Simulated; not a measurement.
# Ga3BSb4: a trial structure relaxed, part 3 of 4

Aim: relax a trial structure of Ga3BSb4 and see where it ends.

DFT PBE, scalar-relativistic, plane waves, PAW. Earlier steps stand in the parts before.

### Step 4. Full relaxation

The end of the coarse run is made exact in the group found at a tolerance of 0.06 Å and reduced to its primitive cell.

Contents of input.yaml:

```yaml
crystal:
  lattice:
    - [5.9822316741, 0.0, 0.0]
    - [0.0, 5.9822316741, 0.0]
    - [0.0, 0.0, 5.9822316741]
  atoms:
    - { symbol: Ga, position: [0.5, 0.0, 0.0] }
    - { symbol: Ga, position: [0.0, 0.0, 0.5] }
    - { symbol: Ga, position: [0.0, 0.5, 0.0] }
    - { symbol: B, position: [0.5, 0.5, 0.5] }
    - { symbol: Sb, position: [0.7292464816, 0.2707535184, 0.7292464816] }
    - { symbol: Sb, position: [0.7292464816, 0.7292464816, 0.2707535184] }
    - { symbol: Sb, position: [0.2707535184, 0.2707535184, 0.2707535184] }
    - { symbol: Sb, position: [0.2707535184, 0.7292464816, 0.7292464816] }
basis:
  ecutwfc: 420
kpoints:
  mp_grid: { grid: [6, 6, 6] }
hamiltonian:
  xc: pbe
scf:
  occupations: { method: gaussian, width: 0.1 }
output:
  forces: true
  stress: true
  eigenvalues: true
  write_density: true
  write_potential: true
  elf: true
  volumetric_format: npy
relax:
  adjacent_minimum: "off"
  f_tol: 0.01
  max_steps: 80
  cell: { stress_tol: 0.05 }
```

Launch:

```bash
> dft run input.yaml --threads 1 --pin off --max-ram 2560MiB --backend cpu --events-out ev --progress --plain --runs-dir out
```

Standard output:

```text
Warning: RAYON_NUM_THREADS=1 ignored (pool sized by the plan → 1); use --threads N
Engine: dft, x86_64-unknown-linux-gnu
Pseudopotentials: kind: paw
Pseudopotential: Ga, paw, valence charge 13, recommended cutoff 420 eV (normal), Ga.paw
Pseudopotential: B, paw, valence charge 3, recommended cutoff 420 eV (normal), B.paw
Pseudopotential: Sb, paw, valence charge 15, recommended cutoff 420 eV (normal), Sb.paw
Functional definition: PBE
  parameter kappa = 0.804
  parameter beta = 0.06672455060314922
  exchange = pbe_x(kappa = kappa, mu = beta*pi^2/3)
  correlation = pbe_c(beta = beta)
Crystal: 8 atoms, lattice volume = 214.087 Å³
Basis set: ecut = 420 eV, 4139 PW (Γ), exchange–correlation on 80×80×80 points (8 copies of the dense FFT grid, shifted against one another)
Bands: 62, of which v1, the nominal top of the filled ones, is band 51 counted from 1 (50 counted from 0)
Symmetry: 24 space group operations
Space group: P-43m (ITA 215), of the structure as read, at distance tolerance 6.0e-5 Å
k-points: 20 of 216 (time reversal used)
Non-local potential: Ga, projectors of the file, l = 0: 2, l = 1: 2, l = 2: 3, l = 3: 1
Non-local potential: B, projectors of the file, l = 0: 2, l = 1: 2, l = 2: 1
Non-local potential: Sb, projectors of the file, l = 0: 2, l = 1: 2, l = 2: 2, l = 3: 2
PAW form: soft (Blöchl's): semilocal exchange-correlation on the pseudo side does not see the compensation charge
PAW one-centre angular grid: Ga, 590 points (default); XC on 64 Gauss nodes
PAW one-centre angular grid: B, 110 points (default); XC on 64 Gauss nodes
PAW one-centre angular grid: Sb, 590 points (default); XC on 64 Gauss nodes
Initial density: superposition of atomic densities (neutral atoms: chi_scale 0, normalization atom), corrected by the library's trained network
Initial wavefunctions: pseudopotential atomic-orbital guess
Functional: x = pbe(κ = 0.804, μ = 0.2195149727645171), c = pbe(β = 0.06672455060314922)
SCF iter   1: F=—  HF=-37442.451743 eV  |F-HF|=—  |Δ(HF+E_count)|=         —  Δρ=2.57e-3  dr2=4.08e-2  ethr=1.77e-3  ⟨swp⟩=6.8  Hψ=4835  notcnv=0  defer=1
preconditioner: auto → Kerker (q_TF=auto, 2.411 Å⁻¹)  [metal: Δε(μ)=0.068 eV  Ē_g=12.903 eV  σ=0.100 eV  W_gap=0.37  n_scr=56 (ndim 8)  ℏωp=20.0 eV  f_vac=0.060  D(μ)=0.29/eV (n_scr^D=0)]
SCF iter   2: F=—  HF=-37442.440802 eV  |F-HF|=—  |Δ(HF+E_count)|=   1.09e-2  Δρ=1.21e-3  dr2=9.59e-3  ethr=4.00e-5  ⟨swp⟩=2.0  Hψ=1692  notcnv=0  defer=3
SCF iter   3: F=—  HF=-37442.439621 eV  |F-HF|=—  |Δ(HF+E_count)|=   1.18e-3  Δρ=5.98e-4  dr2=1.70e-3  ethr=9.41e-6  ⟨swp⟩=2.0  Hψ=1771  notcnv=0  defer=3
SCF iter   4: F=—  HF=-37442.439139 eV  |F-HF|=—  |Δ(HF+E_count)|=   4.82e-4  Δρ=2.39e-4  dr2=3.81e-4  ethr=1.66e-6  ⟨swp⟩=2.0  Hψ=1771  notcnv=0  defer=3
SCF iter   5: F=—  HF=-37442.439123 eV  |F-HF|=—  |Δ(HF+E_count)|=   1.67e-5  Δρ=1.15e-4  dr2=7.63e-5  ethr=3.74e-7  ⟨swp⟩=2.0  Hψ=1337  notcnv=0  defer=3
SCF iter   6: F=—  HF=-37442.439121 eV  |F-HF|=—  |Δ(HF+E_count)|=   1.64e-6  Δρ=5.43e-5  dr2=1.31e-5  ethr=7.48e-8  ⟨swp⟩=2.0  Hψ=1461  notcnv=0  defer=3
SCF iter   7: F=—  HF=-37442.439133 eV  |F-HF|=—  |Δ(HF+E_count)|=   1.18e-5  Δρ=1.80e-5  dr2=1.32e-6  ethr=1.29e-8  ⟨swp⟩=2.0  Hψ=1713  notcnv=0  defer=3
SCF iter   8: F=—  HF=-37442.439134 eV  |F-HF|=—  |Δ(HF+E_count)|=   1.26e-6  Δρ=7.65e-6  dr2=2.72e-7  ethr=1.29e-9  ⟨swp⟩=2.2  Hψ=1786  notcnv=0  defer=3
SCF iter   9: F=-37442.439134 eV  HF=-37442.439134 eV  |F-HF|=1.14e-8  |Δ(HF+E_count)|=   1.43e-7  Δρ=2.77e-6  dr2=2.95e-8  ethr=9.80e-11  ⟨swp⟩=14.7  Hψ=9081  notcnv=0
SCF 1 converged in 9 iterations: F = -37442.439134 eV  dr2 = 2.95e-8
relax step   1: F+E_penalty+E_count = -37442.43913412 eV  Δ(F+E_penalty+E_count) = +0.000e0 eV  max|allowed force component| = 1.735e-2 eV/Å  Δτ_max = 0.0000 Å  P = -0.075 GPa  Ω = 214.087 Å³  (9 SCF iters, dr2 threshold 1.00e-7 eV, accepted)
Crystal: 8 atoms, lattice volume = 213.588 Å³
Initial density: handed on by an earlier stage of this run
Initial wavefunctions: those handed on with the density
iter 1 solved again at ethr=1.69e-7 eV; its pass at ethr=3.10e-3 eV (dr2=1.72e-4 eV) is discarded
SCF iter   1: F=—  HF=-37442.439435 eV  |F-HF|=—  |Δ(HF+E_count)|=         —  Δρ=2.86e-4  dr2=1.68e-4  ethr=1.69e-7  ⟨swp⟩=3.1  Hψ=5528  notcnv=0
preconditioner: auto → Kerker (q_TF=auto, 2.412 Å⁻¹)  [metal: Δε(μ)=0.041 eV  Ē_g=12.882 eV  σ=0.100 eV  W_gap=0.22  n_scr=56 (ndim 8)  ℏωp=20.0 eV  f_vac=0.057  D(μ)=0.30/eV (n_scr^D=0)]
SCF iter   2: F=—  HF=-37442.439421 eV  |F-HF|=—  |Δ(HF+E_count)|=   1.46e-5  Δρ=1.61e-4  dr2=5.33e-5  ethr=1.65e-7  ⟨swp⟩=1.4  Hψ=1270  notcnv=0
SCF iter   3: F=—  HF=-37442.439388 eV  |F-HF|=—  |Δ(HF+E_count)|=   3.24e-5  Δρ=3.11e-5  dr2=3.47e-6  ethr=5.23e-8  ⟨swp⟩=2.0  Hψ=1338  notcnv=0
SCF iter   4: F=—  HF=-37442.439390 eV  |F-HF|=—  |Δ(HF+E_count)|=   1.07e-6  Δρ=1.08e-5  dr2=4.38e-7  ethr=3.40e-9  ⟨swp⟩=2.0  Hψ=1561  notcnv=0
SCF iter   5: F=—  HF=-37442.439390 eV  |F-HF|=—  |Δ(HF+E_count)|=   3.52e-7  Δρ=8.24e-6  dr2=1.45e-7  ethr=4.30e-10  ⟨swp⟩=2.0  Hψ=1862  notcnv=0
SCF iter   6: F=-37442.439390 eV  HF=-37442.439390 eV  |F-HF|=1.27e-8  |Δ(HF+E_count)|=   9.48e-8  Δρ=2.75e-6  dr2=1.44e-8  ethr=1.85e-11  ⟨swp⟩=6.0  Hψ=7777  notcnv=0
SCF 2 converged in 6 iterations: F = -37442.439390 eV  dr2 = 1.44e-8
relax step   2: F+E_penalty+E_count = -37442.43938982 eV  Δ(F+E_penalty+E_count) = -2.557e-4 eV  max|allowed force component| = 1.351e-2 eV/Å  Δτ_max = 0.0052 Å  P = +0.042 GPa  Ω = 213.588 Å³  energy of the carried Pulay correction = +1.339e-4 eV  (6 SCF iters, dr2 threshold 1.88e-8 eV, accepted)
Crystal: 8 atoms, lattice volume = 213.770 Å³
iter 1 solved again at ethr=3.17e-8 eV; its pass at ethr=3.10e-3 eV (dr2=3.23e-5 eV) is discarded
SCF iter   1: F=—  HF=-37442.439502 eV  |F-HF|=—  |Δ(HF+E_count)|=         —  Δρ=1.25e-4  dr2=3.26e-5  ethr=3.17e-8  ⟨swp⟩=3.0  Hψ=5427  notcnv=0
preconditioner: auto → Kerker (q_TF=auto, 2.412 Å⁻¹)  [metal: Δε(μ)=0.041 eV  Ē_g=12.876 eV  σ=0.100 eV  W_gap=0.23  n_scr=56 (ndim 8)  ℏωp=20.0 eV  f_vac=0.059  D(μ)=0.31/eV (n_scr^D=0)]
SCF iter   2: F=—  HF=-37442.439468 eV  |F-HF|=—  |Δ(HF+E_count)|=   3.43e-5  Δρ=6.89e-5  dr2=9.55e-6  ethr=3.17e-8  ⟨swp⟩=1.6  Hψ=1278  notcnv=0
SCF iter   3: F=—  HF=-37442.439471 eV  |F-HF|=—  |Δ(HF+E_count)|=   2.76e-6  Δρ=1.34e-5  dr2=5.60e-7  ethr=9.36e-9  ⟨swp⟩=2.0  Hψ=1361  notcnv=0
SCF iter   4: F=—  HF=-37442.439471 eV  |F-HF|=—  |Δ(HF+E_count)|=   1.07e-7  Δρ=4.08e-6  dr2=6.00e-8  ethr=5.49e-10  ⟨swp⟩=2.0  Hψ=1561  notcnv=0
SCF iter   5: F=—  HF=-37442.439471 eV  |F-HF|=—  |Δ(HF+E_count)|=   4.77e-8  Δρ=3.07e-6  dr2=2.00e-8  ethr=1.12e-11  ⟨swp⟩=9.2  Hψ=7722  notcnv=0
SCF iter   6: F=-37442.439471 eV  HF=-37442.439471 eV  |F-HF|=2.03e-9  |Δ(HF+E_count)|=   1.23e-8  Δρ=1.05e-6  dr2=2.17e-9  ethr=1.12e-11  ⟨swp⟩=7.7  Hψ=6704  notcnv=0
SCF 3 converged in 6 iterations: F = -37442.439471 eV  dr2 = 2.17e-9
relax step   3: F+E_penalty+E_count = -37442.43947069 eV  Δ(F+E_penalty+E_count) = -8.086e-5 eV  max|allowed force component| = 3.408e-5 eV/Å  Δτ_max = 0.0023 Å  P = -0.001 GPa  Ω = 213.770 Å³  energy of the carried Pulay correction = +8.481e-5 eV  (6 SCF iters, dr2 threshold 1.14e-8 eV, accepted)
Initial wavefunctions: pseudopotential atomic-orbital guess (no wavefunctions were taken with the density)
iter 1 solved again at ethr=4.34e-7 eV; its pass at ethr=3.10e-3 eV (dr2=4.43e-4 eV) is discarded
SCF iter   1: F=—  HF=-37442.439397 eV  |F-HF|=—  |Δ(HF+E_count)|=         —  Δρ=2.28e-6  dr2=9.97e-9  ethr=4.34e-7  ⟨swp⟩=3.1  Hψ=7869  notcnv=0
eigensolver tolerance schedule: the retry pair's looser diagonalisation over-reported the residual by 44422.60 of it (diagonalisation noise at an unbounded share of the residual, at the tolerance the schedule requests for it); recorded, not acted on — ethr = c·dr2/N_el stays at c = 1.0e-1
preconditioner: auto → Kerker (q_TF=auto, 2.412 Å⁻¹)  [metal: Δε(μ)=0.042 eV  Ē_g=12.877 eV  σ=0.100 eV  W_gap=0.23  n_scr=56 (ndim 8)  ℏωp=20.0 eV  f_vac=0.059  D(μ)=0.31/eV (n_scr^D=0)]
SCF iter   2: F=—  HF=-37442.439371 eV  |F-HF|=—  |Δ(HF+E_count)|=   2.63e-5  Δρ=1.70e-6  dr2=4.50e-9  ethr=9.77e-12  ⟨swp⟩=3.9  Hψ=3377  notcnv=0
SCF iter   3: F=—  HF=-37442.439371 eV  |F-HF|=—  |Δ(HF+E_count)|=   1.47e-9  Δρ=9.61e-7  dr2=1.76e-9  ethr=4.41e-12  ⟨swp⟩=1.4  Hψ=1262  notcnv=0
SCF iter   4: F=—  HF=-37442.439371 eV  |F-HF|=—  |Δ(HF+E_count)|=  9.82e-10  Δρ=2.01e-7  dr2=1.88e-10  ethr=1.73e-12  ⟨swp⟩=2.0  Hψ=1562  notcnv=0
SCF iter   5: F=-37442.439371 eV  HF=-37442.439371 eV  |F-HF|=7.28e-12  |Δ(HF+E_count)|=  1.46e-10  Δρ=1.37e-7  dr2=5.79e-11  ethr=1.00e-12  ⟨swp⟩=8.3  Hψ=6423  notcnv=0
SCF 4 converged in 5 iterations: F = -37442.439371 eV  dr2 = 5.79e-11
relax step   4: F+E_penalty+E_count = -37442.43937081 eV  Δ(F+E_penalty+E_count) = +9.988e-5 eV  max|allowed force component| = 3.141e-5 eV/Å  Δτ_max = 0.0000 Å  P = -0.001 GPa  Ω = 213.770 Å³  stress off target by 6.93e-4 GPa  SCF on the basis re-selected at this cell (its energy is not comparable with the rows above)  (5 SCF iters)
basis re-selected at this cell: Δ(F+E_penalty+E_count) = +9.988e-5 eV, ΔP = +0.000 GPa vs the last step (what re-selecting the basis moved, of the pressure what is left beyond the Pulay correction that the steps carried, after the strain that the cell walked since its last selection, with what the two solves' SCF thresholds leave and, on support functions, any second-order correction that the steps lacked; it is no measure of the basis error at this ecutwfc). This SCF's stress stands 6.93e-4 GPa from its target on what of the cell is left free (relax.cell.stress_tol is 5.00e-2 GPa) and its largest allowed force component is 3.14e-5 eV/Å (relax.f_tol is 1.00e-2 eV/Å): within both
SCF converged after 5 iterations
Free energy (F): -37442.439371 eV
Harris-Foulkes:  -37442.439371 eV  (|F-HF|=7.28e-12)
Internal energy: -37442.437842 eV  (E = F + TS)
E sigma→0 (E₀):  -37442.438606 eV
Entropy (-TS):   -0.001529 eV (-0.191 meV/atom)
Fermi energy:    7.979792 eV
--- Per-component energies (eV) ---
  E_band       = -959.161939
  E_kinetic    = 1217.703734
  E_local      = -13441.820189  (includes V_loc(G=0)·N_el)
  E_nonlocal   = 2736.738550
  E_hartree    = 6170.652566
  E_xc         = -789.937397
  E_vxc        = -592.940864  (∫ρ·V_xc dr)
  E_paw        = -24349.561419  (= ΣΔE_a)
  E_vpaw       = -3220.148162  (= ΣTr[D̂ρ^β])
  E_aug_tail   = -0.000349  (compensation charges beyond the density's cutoff)
  E_ewald      = -8986.213335
  E_smearing   = -0.001529  (= −TS)
  E_closure    = 0.000000  (closes the sum)
  Σ components = -37442.439371   (vs F -37442.439371, Δ=0.00e0)
--- Forces (eV/Å), atoms counted from 1 ---
  atom   1  Ga     0.00000000     0.00000000     0.00000000
  atom   2  Ga     0.00000000    -0.00000000     0.00000000
  atom   3  Ga     0.00000000    -0.00000000     0.00000000
  atom   4  B      0.00000000    -0.00000000    -0.00000000
  atom   5  Sb    -0.00003141     0.00003141    -0.00003141
  atom   6  Sb    -0.00003141    -0.00003141     0.00003141
  atom   7  Sb     0.00003141     0.00003141     0.00003141
  atom   8  Sb     0.00003141    -0.00003141    -0.00003141
  max |Σ_I F_I| component: 1.30e-16 eV/Å
--- Stress (GPa, compression-positive) ---
       -0.000693      -0.000000      -0.000000
       -0.000000      -0.000693       0.000000
       -0.000000       0.000000      -0.000693
  P = ⅓ Tr σ = -0.0007 GPa (-0.007 kbar)
--- Band table (eV; the first three rows and the last of 20) ---
  k-point 0: bands = ["-20.9805", "-20.9777", "-20.9777", "-20.9744", "-20.9744", "-20.9744", "-20.9640", "-20.9640", "-20.9640", "-20.9630", "-20.9630", "-20.9630", "-20.9571", "-20.9571", "-20.9571", "-20.9541", "-20.9541", "-20.9498", "-20.9498", "-20.9498", "-7.0960", "-7.0960", "-7.0960", "-7.0474", "-7.0474", "-7.0474", "-7.0446", "-7.0381", "-7.0381", "-7.0381", "-7.0309", "-7.0309", "-7.0089", "-7.0089", "-6.9964", "-3.8772", "-1.2014", "-1.2014", "-1.2014", "0.4254", "1.1974", "1.1974", "4.8586", "4.8586", "4.8586", "5.3971", "5.3971", "5.3971", "7.9203", "7.9495", "7.9495", "7.9495", "8.3942", "8.3942", "9.1089", "9.1089", "9.1089", "9.5445", "10.6678", "10.6678", "10.6678", "13.8100"]
  k-point 1: bands = ["-20.9800", "-20.9774", "-20.9769", "-20.9746", "-20.9740", "-20.9740", "-20.9649", "-20.9643", "-20.9643", "-20.9637", "-20.9632", "-20.9632", "-20.9570", "-20.9567", "-20.9567", "-20.9541", "-20.9539", "-20.9501", "-20.9501", "-20.9500", "-7.0946", "-7.0946", "-7.0945", "-7.0497", "-7.0477", "-7.0477", "-7.0436", "-7.0396", "-7.0396", "-7.0382", "-7.0316", "-7.0308", "-7.0087", "-7.0081", "-6.9971", "-3.7814", "-1.6106", "-1.1883", "-1.1883", "0.6007", "1.2455", "1.5885", "4.6739", "4.7578", "4.7578", "5.0595", "5.4230", "5.4230", "6.6525", "7.6410", "7.6410", "8.5795", "8.9639", "8.9996", "9.0997", "9.4843", "9.4843", "10.1769", "10.4348", "11.1752", "11.1752", "14.3115"]
  k-point 2: bands = ["-20.9790", "-20.9765", "-20.9751", "-20.9749", "-20.9730", "-20.9730", "-20.9670", "-20.9654", "-20.9653", "-20.9653", "-20.9634", "-20.9634", "-20.9568", "-20.9559", "-20.9559", "-20.9541", "-20.9533", "-20.9507", "-20.9507", "-20.9505", "-7.0915", "-7.0915", "-7.0911", "-7.0545", "-7.0487", "-7.0487", "-7.0426", "-7.0426", "-7.0412", "-7.0385", "-7.0334", "-7.0305", "-7.0083", "-7.0061", "-6.9988", "-3.5064", "-2.2931", "-1.1615", "-1.1615", "0.7390", "1.3525", "2.5734", "4.3292", "4.5219", "4.5219", "4.5360", "5.3487", "5.6394", "5.6394", "7.0121", "7.0121", "8.7738", "9.2794", "9.7855", "10.3410", "10.3885", "10.5380", "10.5380", "11.1356", "12.2083", "12.2083", "13.5202"]
  k-point 19: bands = ["-20.9764", "-20.9732", "-20.9732", "-20.9732", "-20.9721", "-20.9721", "-20.9682", "-20.9682", "-20.9682", "-20.9678", "-20.9678", "-20.9678", "-20.9530", "-20.9530", "-20.9530", "-20.9526", "-20.9526", "-20.9526", "-20.9520", "-20.9520", "-7.0944", "-7.0794", "-7.0794", "-7.0794", "-7.0519", "-7.0519", "-7.0519", "-7.0408", "-7.0408", "-7.0340", "-7.0340", "-7.0340", "-7.0017", "-7.0017", "-7.0017", "-2.4531", "-2.0100", "-2.0100", "-2.0100", "1.3285", "1.3285", "1.3285", "1.5072", "6.0602", "6.0602", "6.0602", "6.8963", "6.8963", "6.8963", "7.1794", "7.1794", "7.9910", "8.3626", "8.3626", "8.3626", "11.3516", "11.3516", "11.5121", "11.5121", "11.5121", "11.9755", "11.9755"]
--- Relaxed structure (3 steps of the walk, 3 accepted, 1 SCFs on fresh bases) ---
  F+E_penalty+E_count = -37442.43937081 eV   max|allowed force component| = 3.141e-5 eV/Å   (the final SCF, on the basis selected at the relaxed cell)
  cell:  # Å, volume = 213.7704 Å³
    - [5.979283729213936, -8.185202263645752e-34, -2.0543252740130515e-33]
    - [8.185202263645752e-34, 5.979283729213936, -5.1358131850326285e-33]
    - [-1.6691392851356043e-33, -5.6493945035358916e-33, 5.979283729213936]
  atoms:
    - { symbol: Ga, position: [0.5, 1.3592780648811432e-20, -4.5309268829370996e-21] }
    - { symbol: Ga, position: [4.530926882937252e-20, 1.3592780648811525e-20, 0.5] }
    - { symbol: Ga, position: [4.53092688293726e-20, 0.5, -4.530926882937201e-21] }
    - { symbol: B, position: [0.5, 0.5, 0.5] }
    - { symbol: Sb, position: [0.7295303361142996, 0.2704696638857005, 0.7295303361142996] }
    - { symbol: Sb, position: [0.7295303361142996, 0.7295303361142996, 0.2704696638857005] }
    - { symbol: Sb, position: [0.2704696638857005, 0.2704696638857005, 0.2704696638857005] }
    - { symbol: Sb, position: [0.2704696638857005, 0.7295303361142996, 0.7295303361142996] }
```

Run time: 52 s. Hardware: 1 thread of Intel Xeon 6975P-C (Granite Rapids), shared host; peak memory 0.59 GiB.

Relaxation path:

| step | E - E(step 1) (eV/cell) | largest force component (eV/Å) | pressure (GPa) | volume (Å³) |
| --- | --- | --- | --- | --- |
| 1 | 0.0000 | 0.0174 | -0.08 | 214.09 |
| 2 | -0.0003 | 0.0135 | 0.04 | 213.59 |
| 3 | -0.0003 | 0.0000 | 0.00 | 213.77 |
| 4 | -0.0002 | 0.0000 | 0.00 | 213.77 |

Step 1 is the start. Step 4 repeats the geometry before it on a plane-wave basis chosen anew for that cell, so its energy need not be comparable with the rows above.

|  | before | after | change |
| --- | --- | --- | --- |
| a (Å) | 5.982 | 5.979 | 0.0 % |
| b (Å) | 5.982 | 5.979 | 0.0 % |
| c (Å) | 5.982 | 5.979 | 0.0 % |
| volume (Å³/atom) | 26.76 | 26.72 | -0.1 % |
| shortest distance (Å) | 2.375 | 2.377 | +0.1 % |
| space group (0.01 Å) | P-43m | P-43m | same |

Forces and stress were held to the start's 24 operations: a distortion of lower symmetry was not tested.

Density in a lattice plane of the grid's cell (edges 5.98 and 5.98 Å, at 0.500 of the third edge), which holds Ga and B.

Ten even steps from '0' (0.02 e/Å³) to '9' (52.22 e/Å³):
```
420000000000000000000002
000000000000000000000000
000000000000000000000000
000000000000000000000000
000000000000000000000000
000000000000000000000000
000000000000000000000000
000000000000000000000000
000000000000000000000000
000000000000000000000000
000000000000000000000000
000000000000000000000000
000000000000000000000000
000000000000000000000000
000000000000000000000000
000000000000000000000000
000000000000000000000000
000000000000000000000000
420000000000000000000002
951000000000000000000015
```
Columns run along the first of these edges and rows up along the second, over one cell in 24 and 20 even steps from the bottom left corner. Atoms in the plane (fractional): Ga at (0.00, 1.00), B at (0.50, 0.50).

ELF in the same plane.

Ten even steps from ' ' (0.02) to '@' (0.73):
```
    ..--==++==--..              ..--==++==--..  
..::--==++**++==--..          ..--==++**++==--::
----==++######++==--..      ..--==++######++==--
====**##%%####**++==::......::==++**####%%##**==
--==++**####****++++==------==++++****####**++==
::::--++**********####******####**********++--::
  ..::--==++++**##%%@@@@%%@@@@%%##**++++==--::..
      ..::--++**%%@@@@%%##%%@@@@%%**++--::..    
        ..::==**%%@@##--..--##@@%%**==::..      
          ..--**%%%%++      ++%%%%**--..        
        ..::==**%%@@##--..--##@@%%**==::..      
      ..::--++**%%@@@@%%##%%@@@@%%**++--::..    
  ..::--==++++**##%%@@@@%%@@@@%%##**++++==--::..
::::--++**********####******####**********++--::
--==++**####****++++==------==++++****####**++==
====**##%%####**++==::......::==++**####%%##**==
----==++######++==--..      ..--==++######++==--
..::--==++**++==--..          ..--==++**++==--::
    ..--==++==--..              ..--==++==--..  
**  ..----==--::..              ..::--==----..  
```
Columns run along the first of these edges and rows up along the second, over one cell in 24 and 20 even steps from the bottom left corner. Atoms in the plane (fractional): Ga at (0.00, 1.00), B at (0.50, 0.50).

Both are smooth fields of the valence electrons: close to the nuclei they are not physical.

The highest ELF values outside the cores: 0.86 on the B–Sb line, 0.8 Å from B; 0.71 on the Sb–Ga line, 1.3 Å from Sb.

[end of part 3 of 4]
